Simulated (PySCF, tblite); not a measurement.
# C5H9B2NS2: geometry, infrared bands and NMR shifts

What infrared bands and NMR shifts should C5H9B2NS2 (`C=CCNBB1SC=CS1`) show?

Computed with tblite 0.8.0 and PySCF 2.14.0, with density-fitted response routines of our own, on a single molecule in the gas phase. Atoms count from 0, in the outputs and in this text.

**1. The starting structure**

19 atoms, charge 0, multiplicity 1; geometry from: force field or distance geometry start.

Bonds of the start (Å): C0–C1 1.33, C1–C2 1.52, C2–N3 1.46, N3–B4 1.54, B4–B5 1.66, B5–S6 1.87, S6–C7 1.79, C7–C8 1.34, C8–S9 1.80, S9–B5 1.86, C0–H10 1.08, C0–H11 1.09, C1–H12 1.09, C2–H13 1.11, C2–H14 1.11, N3–H15 1.06, B4–H16 1.18, C7–H17 1.09, C8–H18 1.08.

**2. Relaxing the molecule with GFN2-xTB**

What the job is given:

```
{"job": {"kind": "relax", "xc": "GFN2-xTB", "basis": "xTB"}, "charge": 0, "multiplicity": 1}
C     -2.469300     1.155200    -1.124100
C     -2.563100     0.160600    -0.253100
C     -1.326300    -0.389000     0.442700
N     -0.752100     0.650800     1.297300
B      0.575000     0.147900     1.888200
B      1.993900     0.544900     1.119200
S      3.456400    -0.611400     1.228500
C      3.044500    -1.091600    -0.443400
C      2.392400    -0.224600    -1.223200
S      1.962400     1.386100    -0.540300
H     -1.524900     1.612500    -1.365000
H     -3.378600     1.523800    -1.608300
H     -3.531000    -0.286800    -0.019600
H     -0.605900    -0.705200    -0.347000
H     -1.627600    -1.270400     1.040700
H     -1.398300     0.792600     2.129000
H      0.582200    -0.730300     2.669800
H      3.172600    -2.128200    -0.772100
H      1.987900    -0.527700    -2.178700
```

On the command line:

```console
> OMP_NUM_THREADS=1 python probes_run.py task.json out
```

One launch serves the whole session: the jobs run in the order shown.

Standard output:

```text
step      E/eV     max force
  0    -736.75573    2.139
  1    -736.93386    1.139
  2    -737.07294    0.964
  3    -737.14949    0.978
  4    -737.26976    0.941
  5    -737.35644    0.916
  6    -737.46574    0.857
  7    -737.51642    0.683
  8    -737.56943    0.612
  9    -737.62430    0.635
 10    -737.69860    0.818
 11    -737.77276    0.790
 12    -737.83881    0.719
 13    -737.91278    0.772
 14    -738.03009    1.079
 15    -738.15787    1.093
 16    -738.27478    1.001
 17    -738.36230    2.786
 18    -738.58072    2.167
 19    -738.72469    1.014
 20    -738.90772    0.894
 21    -739.10152    1.026
 22    -739.17320    0.856
 23    -739.24967    0.580
 24    -739.30322    0.594
 25    -739.34716    0.500
 26    -739.38118    0.620
 27    -739.42014    0.496
 28    -739.45827    0.442
 29    -739.48913    0.366
 30    -739.50834    0.311
 31    -739.52281    0.257
 32    -739.53634    0.232
 33    -739.54674    0.228
 34    -739.55408    0.182
 35    -739.56074    0.219
 36    -739.56768    0.252
 37    -739.57552    0.258
 38    -739.58304    0.213
 39    -739.58977    0.200
 40    -739.59810    0.235
 41    -739.60942    0.261
 42    -739.62165    0.294
 43    -739.63240    0.213
 44    -739.64184    0.211
 45    -739.64953    0.211
 46    -739.65674    0.238
 47    -739.66336    0.211
 48    -739.66739    0.149
 49    -739.66966    0.148
 50    -739.67161    0.141
 51    -739.67365    0.153
 52    -739.67527    0.114
 53    -739.67601    0.058
 54    -739.67633    0.044
 55    -739.67679    0.056
 56    -739.67749    0.094
 57    -739.67846    0.113
 58    -739.67951    0.094
 59    -739.68046    0.066
 60    -739.68146    0.083
 61    -739.68276    0.113
 62    -739.68431    0.119
 63    -739.68576    0.087
 64    -739.68685    0.062
 65    -739.68766    0.056
 66    -739.68831    0.063
 67    -739.68883    0.051
 68    -739.68923    0.043
 69    -739.68968    0.050
 70    -739.69032    0.067
 71    -739.69121    0.080
 72    -739.69211    0.068
 73    -739.69282    0.045
 74    -739.69333    0.053
 75    -739.69379    0.059
 76    -739.69424    0.045
 77    -739.69465    0.046
 78    -739.69504    0.047
 79    -739.69551    0.055
 80    -739.69610    0.063
 81    -739.69677    0.067
 82    -739.69743    0.060
 83    -739.69803    0.062
 84    -739.69857    0.069
 85    -739.69907    0.048
 86    -739.69952    0.048
 87    -739.69994    0.049
 88    -739.70033    0.060
 89    -739.70068    0.057
 90    -739.70095    0.039
 91    -739.70114    0.040
 92    -739.70129    0.029
 93    -739.70144    0.031
 94    -739.70156    0.031
 95    -739.70166    0.028
 96    -739.70176    0.024
 97    -739.70187    0.025
 98    -739.70199    0.030
 99    -739.70213    0.032
100    -739.70225    0.030
101    -739.70237    0.027
102    -739.70252    0.034
103    -739.70275    0.039
104    -739.70310    0.056
105    -739.70352    0.057
106    -739.70396    0.050
107    -739.70447    0.054
108    -739.70522    0.068
109    -739.70625    0.109
110    -739.70756    0.096
111    -739.70851    0.119
112    -739.70945    0.079
113    -739.70993    0.071
114    -739.71133    0.110
115    -739.71226    0.076
116    -739.71320    0.111
117    -739.71373    0.051
118    -739.71388    0.109
119    -739.71445    0.046
120    -739.71490    0.037
121    -739.71534    0.038
122    -739.71554    0.050
123    -739.71568    0.038
124    -739.71586    0.033
125    -739.71598    0.037
126    -739.71605    0.017
127    -739.71610    0.015
128    -739.71613    0.020
129    -739.71616    0.016
130    -739.71620    0.013
131    -739.71621    0.008
```

Along the way: (not every step is listed)

| step | energy from step 0 (eV) | largest force (eV/Å) |
| --- | --- | --- |
| 0 | 0.0000 | 2.1388 |
| 1 | -0.1781 | 1.1389 |
| 2 | -0.3172 | 0.9645 |
| 3 | -0.3938 | 0.9782 |
| 4 | -0.5140 | 0.9410 |
| 5 | -0.6007 | 0.9157 |
| 6 | -0.7100 | 0.8572 |
| 7 | -0.7607 | 0.6830 |
| 8 | -0.8137 | 0.6124 |
| 19 | -1.9690 | 1.0144 |
| 30 | -2.7526 | 0.3105 |
| 41 | -2.8537 | 0.2612 |
| 52 | -2.9195 | 0.1138 |
| 63 | -2.9300 | 0.0867 |
| 74 | -2.9376 | 0.0534 |
| 85 | -2.9433 | 0.0479 |
| 96 | -2.9460 | 0.0238 |
| 107 | -2.9487 | 0.0543 |
| 118 | -2.9582 | 0.1095 |
| 126 | -2.9603 | 0.0168 |
| 127 | -2.9604 | 0.0154 |
| 128 | -2.9604 | 0.0197 |
| 129 | -2.9604 | 0.0157 |
| 130 | -2.9605 | 0.0128 |
| 131 | -2.9605 | 0.0079 |

Distances of close pairs at the start and the end, largest changes first:

| bond | before (Å) | after (Å) | change (Å) |
| --- | --- | --- | --- |
| N3–B4 | 1.537 | 1.382 | -0.156 |
| B5–S6 | 1.868 | 1.800 | -0.068 |
| B5–S9 | 1.861 | 1.801 | -0.060 |
| C8–S9 | 1.802 | 1.744 | -0.058 |
| N3–H15 | 1.063 | 1.011 | -0.052 |
| S6–C7 | 1.788 | 1.744 | -0.044 |
| C2–H13 | 1.115 | 1.091 | -0.023 |
| C7–H17 | 1.095 | 1.075 | -0.020 |

The final coordinates are the input of the step that follows.

**3. Infrared spectrum with GFN2-xTB**

What the job is given:

```
{"job": {"kind": "ir", "xc": "GFN2-xTB", "basis": "xTB"}, "charge": 0, "multiplicity": 1}
C     -2.428468     1.019094    -1.174921
C     -2.602535     0.499785     0.024796
C     -1.692712    -0.529627     0.632242
N     -1.002021     0.009734     1.790216
B      0.351459     0.250607     1.927066
B      1.455735    -0.086765     0.729235
S      2.661669    -1.420444     0.805078
C      3.420508    -1.084330    -0.728625
C      2.957898    -0.058397    -1.445175
S      1.625836     0.859249    -0.793609
H     -1.612278     0.713671    -1.808465
H     -3.090760     1.767349    -1.575934
H     -3.419737     0.826400     0.655948
H     -0.947483    -0.845308    -0.099939
H     -2.282227    -1.406456     0.934269
H     -1.651146     0.251276     2.526496
H      0.673834     0.717870     2.962446
H      4.231384    -1.726717    -1.020394
H      3.341240     0.252258    -2.400191
```

Standard output:

```text
mode    cm-1     km/mol
  1       9.5      0.10
  2      29.3      0.03
  3      52.1      0.34
  4      74.9      1.18
  5     105.4      0.71
  6     171.9      1.35
  7     247.2      0.40
  8     339.0      0.48
  9     361.5      6.46
 10     387.1      1.22
 11     393.2      0.04
 12     418.5      0.36
 13     455.1      1.34
 14     591.3      1.75
 15     603.5      7.38
 16     608.3      8.01
 17     661.0      7.48
 18     723.9     15.05
 19     743.7      1.00
 20     776.6     81.58
 21     798.1      0.06
 22     800.6     65.91
 23     826.7      7.23
 24     898.6     10.80
 25     918.3      1.55
 26     942.8      7.16
 27     964.2     10.74
 28     980.4     19.50
 29    1020.5     20.29
 30    1079.4      1.98
 31    1094.1     18.23
 32    1145.7     22.03
 33    1193.9     13.27
 34    1197.5      5.92
 35    1269.2      9.70
 36    1304.2      7.90
 37    1335.1     35.20
 38    1411.4      1.15
 39    1454.7     33.05
 40    1467.2     72.73
 41    1558.7     14.73
 42    1718.2      5.42
 43    2541.3    180.79
 44    2885.4     55.80
 45    2988.6     26.73
 46    3049.3     47.71
 47    3102.7     14.09
 48    3117.1      1.02
 49    3128.4     61.19
 50    3128.5      6.34
 51    3415.8      2.44
```

Which atoms move in the most intense modes:

| cm⁻¹ | km/mol | atoms |
| --- | --- | --- |
| 777 | 81.6 | B5 34 %, H15 28 %, H16 11 % |
| 801 | 65.9 | H16 22 %, C7 16 %, C8 15 %, H15 10 % |
| 1335 | 35.2 | H15 40 %, H13 22 %, B4 17 % |
| 1467 | 72.7 | N3 29 %, H14 24 %, B4 18 %, H13 16 % |
| 2541 | 180.8 | H16 92 % |
| 2885 | 55.8 | H14 93 % |
| 3049 | 47.7 | H12 91 % |
| 3128 | 61.2 | H11 38 %, H10 27 %, H17 13 %, H18 11 % |

**4. Shielding tensors: PBE0/pcSseg-1**

The job, as its differences from that of step 3:

```diff
@@ -1,2 +1,2 @@
-{"job": {"kind": "ir", "xc": "GFN2-xTB", "basis": "xTB"}, "charge": 0, "multiplicity": 1}
+{"job": {"kind": "nmr", "xc": "PBE0", "basis": "pcSseg-1"}, "charge": 0, "multiplicity": 1}
 C     -2.428468     1.019094    -1.174921
```

Level: GIAO PBE0/pcSseg-1 NMR shielding, non-relativistic, gas phase.

Standard output:

```text
coarse grid: 17496 points
cycle   1  E = -1096.0138933912  dE =  1.493e+00  |g| = 4.079e-01  |ddm| = 4.193e+00
cycle   2  E = -1096.0191736704  dE = -5.280e-03  |g| = 3.957e-01  |ddm| = 8.516e-01
cycle   3  E = -1096.0601369733  dE = -4.096e-02  |g| = 7.694e-02  |ddm| = 4.686e-01
cycle   4  E = -1096.0615335132  dE = -1.397e-03  |g| = 3.114e-02  |ddm| = 1.053e-01
cycle   5  E = -1096.0617840522  dE = -2.505e-04  |g| = 9.020e-03  |ddm| = 3.839e-02
cycle   6  E = -1096.0618054377  dE = -2.139e-05  |g| = 2.987e-03  |ddm| = 1.363e-02
cycle   7  E = -1096.0618074877  dE = -2.050e-06  |g| = 8.215e-04  |ddm| = 3.245e-03
final grid: 161288 points
cycle   8  E = -1096.1215389346  dE = -4.128e-05  |g| = 1.091e-02  |ddm| = 3.758e-02
cycle   9  E = -1096.1215197072  dE =  1.923e-05  |g| = 1.393e-02  |ddm| = 2.354e-02
cycle  10  E = -1096.1215693143  dE = -4.961e-05  |g| = 1.438e-03  |ddm| = 1.416e-02
cycle  11  E = -1096.1215698327  dE = -5.184e-07  |g| = 3.335e-04  |ddm| = 1.586e-03
cycle  12  E = -1096.1215698557  dE = -2.297e-08  |g| = 1.436e-04  |ddm| = 3.926e-04
cycle  13  E = -1096.1215698612  dE = -5.536e-09  |g| = 2.589e-05  |ddm| = 1.564e-04
cycle  14  E = -1096.1215698614  dE = -1.728e-10  |g| = 7.908e-06  |ddm| = 3.378e-05
converged SCF energy = -1096.1215698614

GIAO shielding tensors (ppm)
atom      isotropic    diamagn.    paramagn.     s11        s22        s33       span
  0 C       62.594     255.305    -192.711    -48.038     74.203    161.619    209.657
  1 C       40.642     258.532    -217.890    -83.447     50.771    154.601    238.049
  2 C      128.928     246.403    -117.475    111.217    126.540    149.027     37.810
  3 N      102.939     320.771    -217.832    -21.185    125.382    204.619    225.804
  4 B       57.687     194.771    -137.084     13.129     41.585    118.348    105.219
  5 B       41.873     194.492    -152.619    -14.640     13.479    126.780    141.420
  6 S      288.190    1059.125    -770.934    128.180    320.290    416.100    287.920
  7 C       48.820     261.607    -212.787    -44.109     55.939    134.631    178.740
  8 C       49.654     262.063    -212.410    -43.700     58.178    134.483    178.183
  9 S      292.616    1059.648    -767.033    142.209    324.326    411.312    269.104
 10 H       26.012      33.345      -7.333     22.272     26.640     29.124      6.852
 11 H       26.226      28.103      -1.877     23.783     25.571     29.325      5.542
 12 H       25.467      29.713      -4.246     22.820     25.586     27.996      5.176
 13 H       27.976      33.204      -5.228     25.002     27.120     31.806      6.804
 14 H       27.805      29.795      -1.990     24.081     26.690     32.643      8.562
 15 H       26.354      30.478      -4.124     21.128     26.557     31.377     10.249
 16 H       25.948      29.099      -3.150     24.210     26.115     27.520      3.311
 17 H       24.418      29.575      -5.157     20.573     25.593     27.089      6.517
 18 H       24.444      30.649      -6.205     20.565     25.671     27.097      6.531
```

Wall time 56 s (1 thread of Arm Neoverse V1, shared host); peak memory 1.1 GiB.

Shifts follow as δ = σ(reference) − σ, with reference shieldings (ppm) from runs at the same level and on the same kind of geometry: ¹H TMS 31.72, ¹³C TMS 186.9, ¹⁵N NH3 267.7, ¹¹B BF3·OEt2 100.1, ³³S CS2 504. The references are single molecules in the gas phase, so shifts against H2O, NH3, PH3, H3PO4 or CFCl3 are not on the usual liquid scales and can be off by tens of ppm. Atoms listed in one row are averaged.

| atoms | environment | σ (ppm) | δ (ppm) | δ scaled to CDCl3 |
| --- | --- | --- | --- | --- |
| C1 | alkene CH | 40.6 | 146.3 | 140.9 |
| C7, C8 | alkene CH | 49.2 | 137.7 | 128.1 |
| C0 | terminal =CH2 carbon | 62.6 | 124.3 | 119.4 |
| C2 | allylic sp3 CH2 bonded to N | 128.9 | 58.0 | 54.7 |
| H17, H18 | hydrogen on an alkene CH | 24.43 | 7.29 | 6.97 |
| H12 | hydrogen on an alkene CH | 25.47 | 6.25 | 6.00 |
| H16 | hydrogen on a boron bonded to B, N | 25.95 | 5.77 | – |
| H10 | hydrogen on a terminal =CH2 carbon | 26.01 | 5.71 | 5.48 |
| H11 | hydrogen on a terminal =CH2 carbon | 26.23 | 5.49 | 5.28 |
| H15 | hydrogen on a nitrogen bonded to C, B | 26.35 | 5.36 | – |
| H13, H14 | hydrogen on an allylic sp3 CH2 bonded to N | 27.89 | 3.83 | 3.71 |
| N3 | nitrogen bonded to C, B, H | 102.9 | 164.8 | – |
| B5 | boron bonded to B, 2 S, in a 5-membered ring | 41.9 | 58.2 | – |
| B4 | boron bonded to B, N, H | 57.7 | 42.4 | – |
| S6, S9 | sulfur bonded to C, B, in a 5-membered ring | 290 | 213 | – |

The scaled column applies a straight-line fit of computed shieldings to shifts measured in CDCl3, with any fitted terms for Cl, Br or S neighbours (root-mean-square error 0.16 ppm for H, 1.9 ppm for C).

Charges from the same density, by scheme (e):

| atoms | Mulliken | IAO | Hirshfeld | ESP fit |
| --- | --- | --- | --- | --- |
| C0 | -0.15 | -0.31 | -0.10 | -0.45 |
| C1 | -0.25 | -0.14 | -0.04 | -0.10 |
| C2 | 0.01 | -0.15 | -0.02 | 0.00 |
| N3 | -0.49 | -0.33 | -0.15 | -0.42 |
| B4 | 0.29 | -0.03 | 0.04 | 0.14 |
| B5 | 0.00 | -0.26 | -0.01 | 0.10 |
| S6, S9 | -0.05 | 0.22 | 0.03 | -0.07 |
| C7, C8 | -0.22 | -0.30 | -0.08 | -0.21 |

Mayer bond orders: C0–C1 2.00, C1–C2 1.02, C2–N3 0.94, N3–B4 1.36, B4–B5 0.95, B5–S6 1.16, S6–C7 1.14, C7–C8 1.75, C8–S9 1.14, S9–B5 1.16.

Ring of atoms B5, S6, C7, C8, S9: NICS(0) -10.2, NICS(1) -8.9, NICS(1)zz -19.5 ppm (means of both faces).

**5. Results**

```
                                                               quantity                                         value
                              strongest single infrared mode (GFN2-xTB)                         2541 cm⁻¹, 181 km/mol
                                           zero-point energy (GFN2-xTB)                                 86.5 kcal/mol
¹³C shifts against TMS (PBE0/pcSseg-1, means over atoms taken as alike)                 146.3, 137.7, 124.3, 58.0 ppm
 ¹H shifts against TMS (PBE0/pcSseg-1, means over atoms taken as alike)  7.29, 6.25, 5.77, 5.71, 5.49, 5.36, 3.83 ppm
                                 ¹⁵N shifts against NH3 (PBE0/pcSseg-1)                                     164.8 ppm
                            ¹¹B shifts against BF3·OEt2 (PBE0/pcSseg-1)                                58.2, 42.4 ppm
³³S shifts against CS2 (PBE0/pcSseg-1, means over atoms taken as alike)                                       213 ppm
```

Over 131 steps the energy fell by 2.960 eV; of the close pairs, N3–B4 changed most, 1.537 to 1.382 Å. All 51 modes are real, so the xTB geometry is a minimum. The strongest single mode, at 2541 cm⁻¹, moves mainly H16. Unscaled tight-binding wavenumbers are off by several per cent, some by more. Its intensities can rank the bands wrongly. At PBE0/pcSseg-1: The largest span, 279 ppm, is at S6, S9, where the paramagnetic term is -769 ppm. NICS(1)zz of -20 ppm above the planar ring from B5 marks a diatropic (aromatic) ring current.
